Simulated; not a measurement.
# Pb: a trial structure relaxed

Aim: relax Pb from this start, iodine type (Cmce, No. 64), and see where it ends.

Program: an electronic-structure code. Level of theory: DFT r2SCAN, scalar-relativistic, plane waves, PAW. These are calculated values, not measurements.

## Step 1: The structure to begin with

It takes space group Cmce (No. 64, orthorhombic). The conventional cell has a = 6.638 Å, b = 4.387 Å, c = 8.949 Å, α = 90.00°, β = 90.00°, γ = 90.00°. Pb (site symmetry m) has 1 Pb at 2.47 Å as nearest neighbours.

Coordinates:

```cif
data_structure
_symmetry_space_group_name_H-M 'P 1'
_symmetry_Int_Tables_number 1
_cell_length_a 3.9786
_cell_length_b 3.9786
_cell_length_c 8.9487
_cell_angle_alpha 90.000
_cell_angle_beta 90.000
_cell_angle_gamma 66.923
_cell_volume 130.32
loop_
_atom_site_label
_atom_site_type_symbol
_atom_site_fract_x
_atom_site_fract_y
_atom_site_fract_z
_atom_site_occupancy
Pb1 Pb 0.85000 0.15000 0.11700 1
Pb2 Pb 0.65000 0.35000 0.61700 1
Pb3 Pb 0.15000 0.85000 0.88300 1
Pb4 Pb 0.35000 0.65000 0.38300 1
```

## Step 2: Probe: one point at the start

The input, input.yaml:

```yaml
crystal:
  lattice:
    - [3.3191653959, -2.193714414, 0.0]
    - [3.3191653959, 2.193714414, 0.0]
    - [0.0, 0.0, 8.9487078075]
  atoms:
    - { symbol: Pb, position: [0.85, 0.15, 0.117] }
    - { symbol: Pb, position: [0.65, 0.35, 0.617] }
    - { symbol: Pb, position: [0.15, 0.85, 0.883] }
    - { symbol: Pb, position: [0.35, 0.65, 0.383] }
basis:
  ecutwfc: 500
kpoints:
  mp_grid: { grid: [6, 6, 2] }
hamiltonian:
  xc: r2scan
scf:
  occupations: { method: gaussian, width: 0.1 }
  lower_state_search: "off"
output:
  forces: true
  stress: true
  eigenvalues: true
```

Standard output (excerpt; [...] marks lines left out):

```text
Warning: RAYON_NUM_THREADS=1 ignored (pool sized by the plan → 1); use --threads N
[...]
Pseudopotentials: kind: paw
Pseudopotential: Pb, paw, valence charge 14, recommended cutoff 500 eV (meta_gga), Pb.paw
Functional definition: r2SCAN
[...]
Crystal: 4 atoms, lattice volume = 130.316 Å³
Basis set: ecut = 500 eV, 3311 PW (Γ), exchange–correlation on 120×120×288 points (64 copies of the dense FFT grid, shifted against one another)
Bands: 34, of which v1, the nominal top of the filled ones, is band 28 counted from 1 (27 counted from 0)
Symmetry: 8 space group operations
Space group: Cmce (ITA 64), of the structure as read, at distance tolerance 5.1e-5 Å
k-points: 26 of 72
[...]
SCF converged after 6 iterations
Free energy (F): -47680.003666 eV
[...]
E sigma→0 (E₀):  -47679.998576 eV
Entropy (-TS):   -0.010180 eV (-2.545 meV/atom)
Fermi energy:    9.794432 eV
[...]
--- Forces (eV/Å), atoms counted from 1 ---
  atom   1  Pb     0.00000000     3.20380683     4.75550688
  atom   2  Pb     0.00000000    -3.20380683     4.75550688
  atom   3  Pb     0.00000000    -3.20380683    -4.75550688
  atom   4  Pb     0.00000000     3.20380683    -4.75550688
[...]
--- Stress (GPa, compression-positive) ---
       -3.343116      -0.000000       0.000000
       -0.000000      10.116299       0.000000
        0.000000       0.000000      23.876660
  P = ⅓ Tr σ = 10.2166 GPa (102.166 kbar)
--- Band table (eV; the first three rows and the last of 26) ---
[...]
```

Wall time 13 s (1 thread of an x86-64 CPU, shared host); peak memory 0.74 GiB.

From the probe: pressure 10.2 GPa, largest force 5.73 eV/Å, gap on this mesh none (metal). Stress or forces are large, so a loose relaxation on a coarse mesh comes first.

## Step 3: A loose first relaxation

Edit input.yaml of step 2 so:

```diff
@@ -23 +23,6 @@
   eigenvalues: true
+relax:
+  adjacent_minimum: "off"
+  f_tol: 0.04
+  max_steps: 70
+  cell: { stress_tol: 0.4 }
```

Standard output:

```text
Warning: RAYON_NUM_THREADS=1 ignored (pool sized by the plan → 1); use --threads N
Engine: dft, x86_64-unknown-linux-gnu
[... 3 set-up lines as earlier in the session ...]
  parameter k0 = 0.174
  parameter k1 = 0.065
  parameter a1 = 4.9479
  exchange = r2scan_x(k0 = k0, k1 = k1, a1 = a1)
  correlation = r2scan_c
Crystal: 4 atoms, lattice volume = 130.316 Å³
Basis set: ecut = 500 eV, 3311 PW (Γ), exchange–correlation on 120×120×288 points (64 copies of the dense FFT grid, shifted against one another)
Bands: 34, of which v1, the nominal top of the filled ones, is band 28 counted from 1 (27 counted from 0)
[... 2 set-up lines as earlier in the session ...]
k-points: 26 of 72
Non-local potential: Pb, projectors of the file, l = 0: 2, l = 1: 2, l = 2: 2, l = 3: 2
PAW form: soft (Blöchl's): semilocal exchange-correlation on the pseudo side does not see the compensation charge
PAW frozen core: Pb, regenerated for the run's functional (the file was generated under x = pbe(κ = 0.804, μ = 0.2195149727645171), c = pbe(β = 0.06672455060314922))
PAW one-centre angular grid: Pb, 590 points (default); XC on 160 Gauss nodes
Initial density: superposition of atomic densities (neutral atoms: chi_scale 0, normalization atom), corrected by the library's trained network
Initial wavefunctions: pseudopotential atomic-orbital guess
Functional: x = r2scan, c = r2scan; τ floored in thin density (d = 2e-4 eV/Å³)
SCF iter   1: F=-47679.987971 eV  HF=-47679.986647 eV  |F-HF|=1.32e-3  |Δ(HF+E_count)|=         —  Δρ=6.93e-3  dr2=4.20e-2  dr2_τ=2.44e-2  ethr=1.77e-3  ⟨swp⟩=9.3  Hψ=5207  notcnv=0
preconditioner: auto → Resta (q_TF=auto, 2.370 Å⁻¹)  ε∞=3.1  [insulator: Δε(μ)=0.119 eV  Ē_g=16.872 eV  σ=0.100 eV  W_gap=0.60  n_scr=36 (ndim 8)  ℏωp=24.3 eV  f_vac=0.000  D(μ)=1.98/eV (n_scr^D=4)  ε∞_Penn≈3.1]
SCF iter   2: F=-47680.001944 eV  HF=-47680.003549 eV  |F-HF|=1.60e-3  |Δ(HF+E_count)|=   1.69e-2  Δρ=2.87e-3  dr2=6.81e-3  dr2_τ=2.52e-4  ethr=7.50e-5  ⟨swp⟩=2.3  Hψ=2036  notcnv=0  defer=25
SCF iter   3: F=-47680.003625 eV  HF=-47680.003412 eV  |F-HF|=2.13e-4  |Δ(HF+E_count)|=   1.37e-4  Δρ=5.38e-4  dr2=3.03e-4  dr2_τ=1.10e-5  ethr=1.22e-5  ⟨swp⟩=2.0  Hψ=1662  notcnv=0  defer=25
SCF iter   4: F=-47680.003661 eV  HF=-47680.003646 eV  |F-HF|=1.43e-5  |Δ(HF+E_count)|=   2.34e-4  Δρ=1.22e-4  dr2=2.00e-5  dr2_τ=3.75e-7  ethr=5.41e-7  ⟨swp⟩=3.0  Hψ=1851  notcnv=0  defer=25
SCF iter   5: F=-47680.003666 eV  HF=-47680.003665 eV  |F-HF|=1.07e-6  |Δ(HF+E_count)|=   1.87e-5  Δρ=2.35e-5  dr2=9.85e-7  dr2_τ=4.74e-8  ethr=3.58e-8  ⟨swp⟩=3.0  Hψ=1626  notcnv=0  defer=25
SCF iter   6: F=-47680.003666 eV  HF=-47680.003666 eV  |F-HF|=4.25e-8  |Δ(HF+E_count)|=   1.30e-6  Δρ=8.23e-6  dr2=9.47e-8  dr2_τ=8.10e-9  ethr=1.79e-10  ⟨swp⟩=11.6  Hψ=4919  notcnv=0
SCF 1 converged in 6 iterations: F = -47680.003666 eV  dr2 = 9.47e-8
relax step   1: F+E_penalty+E_count = -47680.00366622 eV  Δ(F+E_penalty+E_count) = +0.000e0 eV  max|allowed force component| = 4.756e0 eV/Å  Δτ_max = 0.0000 Å  P = +10.217 GPa  Ω = 130.316 Å³  (6 SCF iters, dr2 threshold 1.00e-7 eV, accepted)
Crystal: 4 atoms, lattice volume = 133.849 Å³
Basis set: ecut = 500 eV, 3401 PW (Γ), exchange–correlation on 120×120×288 points (64 copies of the dense FFT grid, shifted against one another)
Initial density: handed on by an earlier stage of this run
Initial wavefunctions: those handed on with the density
iter 1 solved again at ethr=3.36e-4 eV; its pass at ethr=3.10e-3 eV (dr2=1.88e-1 eV) is discarded
SCF iter   1: F=-47682.071212 eV  HF=-47680.225762 eV  |F-HF|=1.85e0  |Δ(HF+E_count)|=         —  Δρ=1.13e-2  dr2=1.87e-1  dr2_τ=4.11e0  ethr=3.36e-4  ⟨swp⟩=1.0  Hψ=5933  notcnv=0
preconditioner: auto → Kerker (q_TF=auto, 2.359 Å⁻¹)  [metal: Δε(μ)=0.040 eV  Ē_g=16.615 eV  σ=0.100 eV  W_gap=0.22  n_scr=36 (ndim 8)  ℏωp=24.0 eV  f_vac=0.000  D(μ)=3.35/eV (n_scr^D=24)]
SCF iter   2: F=-47682.330353 eV  HF=-47682.326098 eV  |F-HF|=4.25e-3  |Δ(HF+E_count)|=    2.10e0  Δρ=5.58e-3  dr2=2.71e-2  dr2_τ=1.84e-3  ethr=3.34e-4  ⟨swp⟩=3.1  Hψ=2181  notcnv=0
preconditioner: auto → Resta (q_TF=auto, 2.359 Å⁻¹)  ε∞=3.1  [insulator: Δε(μ)=0.131 eV  Ē_g=16.525 eV  σ=0.100 eV  W_gap=0.57  n_scr=36 (ndim 8)  ℏωp=24.0 eV  f_vac=0.000  D(μ)=2.39/eV (n_scr^D=8)  ε∞_Penn≈3.1]
SCF iter   3: F=-47682.335104 eV  HF=-47682.332478 eV  |F-HF|=2.63e-3  |Δ(HF+E_count)|=   6.38e-3  Δρ=3.39e-3  dr2=9.53e-3  dr2_τ=3.52e-4  ethr=4.84e-5  ⟨swp⟩=1.2  Hψ=1156  notcnv=0
SCF iter   4: F=-47682.336969 eV  HF=-47682.336971 eV  |F-HF|=1.80e-6  |Δ(HF+E_count)|=   4.49e-3  Δρ=3.40e-4  dr2=2.68e-4  dr2_τ=6.14e-6  ethr=1.70e-5  ⟨swp⟩=2.9  Hψ=1712  notcnv=0
SCF iter   5: F=-47682.337061 eV  HF=-47682.337077 eV  |F-HF|=1.60e-5  |Δ(HF+E_count)|=   1.06e-4  Δρ=1.19e-4  dr2=5.19e-5  dr2_τ=6.12e-7  ethr=4.78e-7  ⟨swp⟩=2.0  Hψ=1071  notcnv=0
SCF iter   6: F=-47682.337076 eV  HF=-47682.337082 eV  |F-HF|=5.76e-6  |Δ(HF+E_count)|=   5.15e-6  Δρ=6.34e-5  dr2=1.23e-5  dr2_τ=7.47e-8  ethr=9.27e-8  ⟨swp⟩=2.0  Hψ=1080  notcnv=0
SCF iter   7: F=-47682.337079 eV  HF=-47682.337081 eV  |F-HF|=1.45e-6  |Δ(HF+E_count)|=   1.16e-6  Δρ=2.52e-5  dr2=2.29e-6  dr2_τ=2.56e-8  ethr=2.20e-8  ⟨swp⟩=2.2  Hψ=1167  notcnv=0
SCF iter   8: F=-47682.337080 eV  HF=-47682.337080 eV  |F-HF|=2.97e-7  |Δ(HF+E_count)|=   4.09e-7  Δρ=1.20e-5  dr2=5.01e-7  dr2_τ=2.60e-9  ethr=4.09e-9  ⟨swp⟩=2.5  Hψ=1569  notcnv=0
SCF iter   9: F=-47682.337080 eV  HF=-47682.337080 eV  |F-HF|=9.22e-9  |Δ(HF+E_count)|=   1.06e-7  Δρ=2.67e-6  dr2=1.80e-8  dr2_τ=1.63e-10  ethr=7.14e-10  ⟨swp⟩=8.0  Hψ=4126  notcnv=0
SCF 2 converged in 9 iterations: F = -47682.337080 eV  dr2 = 1.80e-8
relax step   2: F+E_penalty+E_count = -47682.33708021 eV  Δ(F+E_penalty+E_count) = -2.333e0 eV  max|allowed force component| = 6.113e-1 eV/Å  Δτ_max = 0.1950 Å  P = +1.903 GPa  Ω = 133.849 Å³  energy of the carried Pulay correction = -1.180e-4 eV  (9 SCF iters, dr2 threshold 4.00e-7 eV, accepted)
Crystal: 4 atoms, lattice volume = 127.075 Å³
Basis set: ecut = 500 eV, 3203 PW (Γ), exchange–correlation on 120×120×288 points (64 copies of the dense FFT grid, shifted against one another)
iter 1 solved again at ethr=4.65e-5 eV; its pass at ethr=3.10e-3 eV (dr2=2.60e-2 eV) is discarded
SCF iter   1: F=-47682.616913 eV  HF=-47681.870997 eV  |F-HF|=7.46e-1  |Δ(HF+E_count)|=         —  Δρ=4.09e-3  dr2=2.66e-2  dr2_τ=1.19e0  ethr=4.65e-5  ⟨swp⟩=1.4  Hψ=6001  notcnv=0
preconditioner: auto → Kerker (q_TF=auto, 2.380 Å⁻¹)  [metal: Δε(μ)=0.031 eV  Ē_g=16.681 eV  σ=0.100 eV  W_gap=0.17  n_scr=32 (ndim 8)  ℏωp=24.7 eV  f_vac=0.000  D(μ)=2.94/eV (n_scr^D=18)]
SCF iter   2: F=-47682.683321 eV  HF=-47682.681138 eV  |F-HF|=2.18e-3  |Δ(HF+E_count)|=   8.10e-1  Δρ=2.81e-3  dr2=7.43e-3  dr2_τ=2.23e-4  ethr=4.65e-5  ⟨swp⟩=3.0  Hψ=2077  notcnv=0
SCF iter   3: F=-47682.684046 eV  HF=-47682.683200 eV  |F-HF|=8.47e-4  |Δ(HF+E_count)|=   2.06e-3  Δρ=1.93e-3  dr2=3.70e-3  dr2_τ=7.23e-5  ethr=1.33e-5  ⟨swp⟩=1.0  Hψ=1020  notcnv=0
SCF iter   4: F=-47682.684506 eV  HF=-47682.684136 eV  |F-HF|=3.70e-4  |Δ(HF+E_count)|=   9.36e-4  Δρ=9.67e-4  dr2=9.05e-4  dr2_τ=2.09e-5  ethr=6.61e-6  ⟨swp⟩=2.0  Hψ=1504  notcnv=0
SCF iter   5: F=-47682.684591 eV  HF=-47682.684668 eV  |F-HF|=7.74e-5  |Δ(HF+E_count)|=   5.32e-4  Δρ=3.16e-4  dr2=1.81e-4  dr2_τ=1.11e-6  ethr=1.62e-6  ⟨swp⟩=2.0  Hψ=1715  notcnv=0
SCF iter   6: F=-47682.684626 eV  HF=-47682.684649 eV  |F-HF|=2.36e-5  |Δ(HF+E_count)|=   1.88e-5  Δρ=2.10e-4  dr2=7.84e-5  dr2_τ=3.43e-7  ethr=3.23e-7  ⟨swp⟩=1.0  Hψ=883  notcnv=0
SCF iter   7: F=-47682.684640 eV  HF=-47682.684646 eV  |F-HF|=6.29e-6  |Δ(HF+E_count)|=   3.19e-6  Δρ=1.10e-4  dr2=2.37e-5  dr2_τ=1.46e-7  ethr=1.40e-7  ⟨swp⟩=1.1  Hψ=934  notcnv=0
SCF iter   8: F=-47682.684645 eV  HF=-47682.684646 eV  |F-HF|=7.93e-7  |Δ(HF+E_count)|=   4.03e-7  Δρ=4.60e-5  dr2=3.87e-6  dr2_τ=2.31e-8  ethr=4.22e-8  ⟨swp⟩=2.5  Hψ=1628  notcnv=0
SCF iter   9: F=-47682.684646 eV  HF=-47682.684646 eV  |F-HF|=2.05e-7  |Δ(HF+E_count)|=   1.21e-7  Δρ=2.26e-5  dr2=9.29e-7  dr2_τ=3.97e-9  ethr=6.91e-9  ⟨swp⟩=2.0  Hψ=1560  notcnv=0
SCF iter  10: F=-47682.684646 eV  HF=-47682.684646 eV  |F-HF|=2.60e-9  |Δ(HF+E_count)|=   1.90e-8  Δρ=1.50e-6  dr2=2.93e-9  dr2_τ=1.37e-10  ethr=7.14e-10  ⟨swp⟩=6.4  Hψ=3911  notcnv=0
SCF 3 converged in 10 iterations: F = -47682.684646 eV  dr2 = 2.93e-9
relax step   3: F+E_penalty+E_count = -47682.68464602 eV  Δ(F+E_penalty+E_count) = -3.476e-1 eV  max|allowed force component| = 5.127e-1 eV/Å  Δτ_max = 0.1051 Å  P = +2.510 GPa  Ω = 127.075 Å³  energy of the carried Pulay correction = +1.111e-4 eV  (10 SCF iters, dr2 threshold 4.00e-7 eV, accepted)
[... 15 lines left out ...]
relax step   4: F+E_penalty+E_count = -47683.06525417 eV  Δ(F+E_penalty+E_count) = -3.806e-1 eV  max|allowed force component| = 1.762e-1 eV/Å  Δτ_max = 0.1610 Å  P = +1.919 GPa  Ω = 123.930 Å³  energy of the carried Pulay correction = +2.216e-4 eV  (10 SCF iters, dr2 threshold 4.00e-7 eV, accepted)
[... 15 lines left out ...]
relax step   5: F+E_penalty+E_count = -47683.26317551 eV  Δ(F+E_penalty+E_count) = -1.979e-1 eV  max|allowed force component| = 2.685e-2 eV/Å  Δτ_max = 0.0866 Å  P = +0.700 GPa  Ω = 124.437 Å³  energy of the carried Pulay correction = +2.036e-4 eV  (10 SCF iters, dr2 threshold 4.00e-7 eV, accepted)
[... 14 lines left out ...]
relax step   6: F+E_penalty+E_count = -47683.32778262 eV  Δ(F+E_penalty+E_count) = -6.461e-2 eV  max|allowed force component| = 9.502e-2 eV/Å  Δτ_max = 0.0245 Å  P = -0.055 GPa  Ω = 126.418 Å³  energy of the carried Pulay correction = +1.340e-4 eV  (9 SCF iters, dr2 threshold 4.00e-7 eV, accepted)
[... 13 lines left out ...]
relax step   7: F+E_penalty+E_count = -47683.33468134 eV  Δ(F+E_penalty+E_count) = -6.899e-3 eV  max|allowed force component| = 6.451e-2 eV/Å  Δτ_max = 0.0152 Å  P = -0.090 GPa  Ω = 126.265 Å³  energy of the carried Pulay correction = +1.393e-4 eV  (9 SCF iters, dr2 threshold 4.00e-7 eV, accepted)
[... 12 lines left out ...]
relax step   8: F+E_penalty+E_count = -47683.33971184 eV  Δ(F+E_penalty+E_count) = -5.031e-3 eV  max|allowed force component| = 5.624e-2 eV/Å  Δτ_max = 0.0101 Å  P = +0.178 GPa  Ω = 125.059 Å³  energy of the carried Pulay correction = +1.816e-4 eV  (7 SCF iters, dr2 threshold 2.60e-7 eV, accepted)
[... 14 lines left out ...]
relax step   9: F+E_penalty+E_count = -47683.34792029 eV  Δ(F+E_penalty+E_count) = -8.208e-3 eV  max|allowed force component| = 9.375e-3 eV/Å  Δτ_max = 0.0315 Å  P = -0.040 GPa  Ω = 124.993 Å³  energy of the carried Pulay correction = +1.840e-4 eV  (9 SCF iters, dr2 threshold 1.98e-7 eV, accepted)
Basis set: ecut = 500 eV, 3205 PW (Γ), exchange–correlation on 108×108×300 points (64 copies of the dense FFT grid, shifted against one another)
Initial wavefunctions: pseudopotential atomic-orbital guess (no wavefunctions were taken with the density)
iter 1 solved again at ethr=1.00e-8 eV; its pass at ethr=3.10e-3 eV (dr2=5.60e-6 eV) is discarded
SCF iter   1: F=-47683.348995 eV  HF=-47683.348967 eV  |F-HF|=2.83e-5  |Δ(HF+E_count)|=         —  Δρ=1.18e-4  dr2=2.89e-6  dr2_τ=1.69e-5  ethr=1.00e-8  ⟨swp⟩=4.0  Hψ=7172  notcnv=0
preconditioner: auto → Resta (q_TF=auto, 2.387 Å⁻¹)  ε∞=3.2  [insulator: Δε(μ)=0.164 eV  Ē_g=16.765 eV  σ=0.100 eV  W_gap=0.72  n_scr=28 (ndim 8)  ℏωp=24.9 eV  f_vac=0.000  D(μ)=1.91/eV (n_scr^D=4)  ε∞_Penn≈3.2]
SCF iter   2: F=-47683.349009 eV  HF=-47683.349003 eV  |F-HF|=6.26e-6  |Δ(HF+E_count)|=   3.55e-5  Δρ=6.01e-5  dr2=6.81e-7  dr2_τ=4.73e-7  ethr=5.17e-9  ⟨swp⟩=2.0  Hψ=1549  notcnv=0
SCF iter   3: F=-47683.349009 eV  HF=-47683.349009 eV  |F-HF|=8.04e-8  |Δ(HF+E_count)|=   6.39e-6  Δρ=7.04e-6  dr2=1.51e-8  dr2_τ=5.48e-9  ethr=1.22e-9  ⟨swp⟩=2.6  Hψ=1614  notcnv=0
SCF iter   4: F=-47683.349009 eV  HF=-47683.349009 eV  |F-HF|=9.02e-10  |Δ(HF+E_count)|=   8.88e-8  Δρ=6.42e-7  dr2=4.52e-10  dr2_τ=6.54e-11  ethr=4.57e-12  ⟨swp⟩=7.3  Hψ=4023  notcnv=0
SCF 10 converged in 4 iterations: F = -47683.349009 eV  dr2 = 4.52e-10
relax step  10: F+E_penalty+E_count = -47683.34900900 eV  Δ(F+E_penalty+E_count) = -1.089e-3 eV  max|allowed force component| = 9.414e-3 eV/Å  Δτ_max = 0.0000 Å  P = -0.033 GPa  Ω = 124.993 Å³  stress off target by 2.76e-1 GPa  SCF on the basis re-selected at this cell (its energy is not comparable with the rows above)  (4 SCF iters)
basis re-selected at this cell: Δ(F+E_penalty+E_count) = -1.089e-3 eV, ΔP = +0.007 GPa vs the last step (what re-selecting the basis moved, of the pressure what is left beyond the Pulay correction that the steps carried, after the strain that the cell walked since its last selection, with what the two solves' SCF thresholds leave and, on support functions, any second-order correction that the steps lacked; it is no measure of the basis error at this ecutwfc). The dense FFT grid was sized anew with the basis: this SCF ran on 27×27×75 points, the steps before it on 30×30×72, so part of this shift can come from that change (see relax.cell in the input reference). This SCF's stress stands 2.76e-1 GPa from its target on what of the cell is left free (relax.cell.stress_tol is 4.00e-1 GPa) and its largest allowed force component is 9.41e-3 eV/Å (relax.f_tol is 4.00e-2 eV/Å): within both
SCF converged after 4 iterations
Free energy (F): -47683.349009 eV
Harris-Foulkes:  -47683.349009 eV  (|F-HF|=9.02e-10)
Internal energy: -47683.339450 eV  (E = F + TS)
E sigma→0 (E₀):  -47683.344229 eV
Entropy (-TS):   -0.009559 eV (-2.390 meV/atom)
Fermi energy:    10.561487 eV
--- Per-component energies (eV) ---
  E_band       = -204.798223
  E_kinetic    = 1152.998715
  E_local      = -4150.350828  (includes V_loc(G=0)·N_el)
  E_nonlocal   = 1401.265837
  E_hartree    = 1651.060029
  E_xc         = -831.607611
  E_vxc        = -579.437339  (∫ρ·V_xc dr)
  E_paw        = -41735.196643  (= ΣΔE_a)
  E_vpaw       = -1374.380473  (= ΣTr[D̂ρ^β])
  E_aug_tail   = 0.000075  (compensation charges beyond the density's cutoff)
  E_vtau       = 42.984876  (kinetic-family band-sum trace: ∫τ·v_τ [+ j·A + Jᵃ·Aᵃ] dr)
  E_ewald      = -5175.371035
  E_core_change = 3.862010  (= ΣΔE_core)
  E_smearing   = -0.009559  (= −TS)
  E_closure    = -0.000000  (closes the sum)
  Σ components = -47683.349009   (vs F -47683.349009, Δ=0.00e0)
--- Forces (eV/Å), atoms counted from 1 ---
  atom   1  Pb     0.00000000     0.00518129     0.00941439
  atom   2  Pb    -0.00000000    -0.00518129     0.00941439
  atom   3  Pb    -0.00000000    -0.00518129    -0.00941439
  atom   4  Pb     0.00000000     0.00518129    -0.00941439
  max |Σ_I F_I| component: 0.00e0 eV/Å
--- Stress (GPa, compression-positive) ---
       -0.036387      -0.000000       0.000000
       -0.000000       0.214067      -0.000000
        0.000000      -0.000000      -0.276149
  P = ⅓ Tr σ = -0.0328 GPa (-0.328 kbar)
--- Band table (eV; the first three rows and the last of 26) ---
  k-point 0: bands = ["-7.4337", "-7.3646", "-7.3558", "-7.3539", "-7.3536", "-7.2751", "-7.2582", "-7.2554", "-7.2397", "-7.2164", "-7.1556", "-7.1510", "-7.1485", "-7.1467", "-7.1032", "-7.0949", "-7.0932", "-7.0497", "-7.0361", "-6.9387", "-1.6231", "-0.0124", "0.0183", "3.4770", "7.1176", "12.2194", "12.7611", "12.7695", "13.0121", "14.2456", "14.2773", "14.8082", "14.8352", "16.3286"]
  k-point 1: bands = ["-7.4106", "-7.4106", "-7.3303", "-7.3303", "-7.2985", "-7.2985", "-7.2965", "-7.2965", "-7.2150", "-7.2150", "-7.2133", "-7.2133", "-7.1113", "-7.1113", "-7.0790", "-7.0790", "-7.0543", "-7.0543", "-7.0031", "-7.0031", "-1.2143", "-1.2143", "1.9156", "1.9156", "9.2769", "9.2769", "12.7538", "12.7538", "13.4834", "13.4834", "16.0185", "16.0185", "16.4036", "16.4036"]
  k-point 2: bands = ["-7.3924", "-7.3383", "-7.3281", "-7.3261", "-7.3224", "-7.2625", "-7.2600", "-7.2549", "-7.2370", "-7.2009", "-7.1873", "-7.1859", "-7.1494", "-7.1468", "-7.1104", "-7.0772", "-7.0644", "-7.0644", "-7.0616", "-6.9772", "-1.2581", "0.3328", "0.3623", "3.4878", "7.5728", "10.4238", "10.6761", "10.6940", "13.0315", "14.6165", "14.6232", "14.9179", "14.9349", "15.2445"]
  k-point 25: bands = ["-7.4070", "-7.4070", "-7.3789", "-7.3789", "-7.3212", "-7.3212", "-7.3173", "-7.3173", "-7.0947", "-7.0947", "-7.0757", "-7.0757", "-7.0654", "-7.0654", "-7.0332", "-7.0332", "-6.9982", "-6.9982", "-6.9780", "-6.9780", "3.0197", "3.0197", "3.8935", "3.8935", "7.2526", "7.2526", "8.0926", "8.0926", "10.6766", "10.6766", "11.0656", "11.0656", "11.6110", "11.6110"]
--- Relaxed structure (9 steps of the walk, 9 accepted, 1 SCFs on fresh bases) ---
  F+E_penalty+E_count = -47683.34900900 eV   max|allowed force component| = 9.414e-3 eV/Å   (the final SCF, on the basis selected at the relaxed cell)
  cell:  # Å, volume = 124.9930 Å³
    - [2.6349226063707865, -2.3710014975129243, -2.4196516676639242e-17]
    - [2.6349226063707865, 2.3710014975129243, 2.419651667663915e-17]
    - [-1.2237805468221724e-31, 9.870362172792159e-17, 10.0035959868806]
  atoms:
    - { symbol: Pb, position: [0.7512600970135213, 0.2487399029864787, 0.12472494508871318] }
    - { symbol: Pb, position: [0.7487399029864786, 0.25126009701352137, 0.624724945088713] }
    - { symbol: Pb, position: [0.24873990298647872, 0.7512600970135213, 0.8752750549112869] }
    - { symbol: Pb, position: [0.25126009701352137, 0.7487399029864786, 0.3752750549112867] }
```

It took 2.5 min on 1 thread of an x86-64 CPU, shared host; peak memory 0.77 GiB.

Step by step:

```csv
step,E - E(step 1) (eV/cell),largest force component (eV/Å),pressure (GPa),volume (Å³)
1,0.0000,4.7555,10.22,130.32
2,-2.3334,0.6113,1.90,133.85
3,-2.6810,0.5127,2.51,127.08
4,-3.0616,0.1762,1.92,123.93
5,-3.2595,0.0269,0.70,124.44
6,-3.3241,0.0950,-0.06,126.42
7,-3.3310,0.0645,-0.09,126.26
8,-3.3360,0.0562,0.18,125.06
9,-3.3443,0.0094,-0.04,124.99
10,-3.3453,0.0094,-0.03,124.99
```

Step 1 is the start. Step 10 repeats the geometry before it on a plane-wave basis chosen anew for that cell, so its energy need not be comparable with the rows above.

Lengths and angles in the start's conventional setting:

|  | before | after | change |
| --- | --- | --- | --- |
| a (Å) | 6.638 | 5.270 | -20.6 % |
| b (Å) | 4.387 | 4.742 | +8.1 % |
| c (Å) | 8.949 | 10.004 | +11.8 % |
| volume (Å³/atom) | 32.58 | 31.25 | -4.1 % |
| shortest distance (Å) | 2.473 | 3.434 | +38.8 % |
| space group (0.01 Å) | Cmce | Cmce | same |

Forces and stress were held to the start's 8 operations: a distortion of lower symmetry was not tested.

(Part 1 of 2 ends here.)
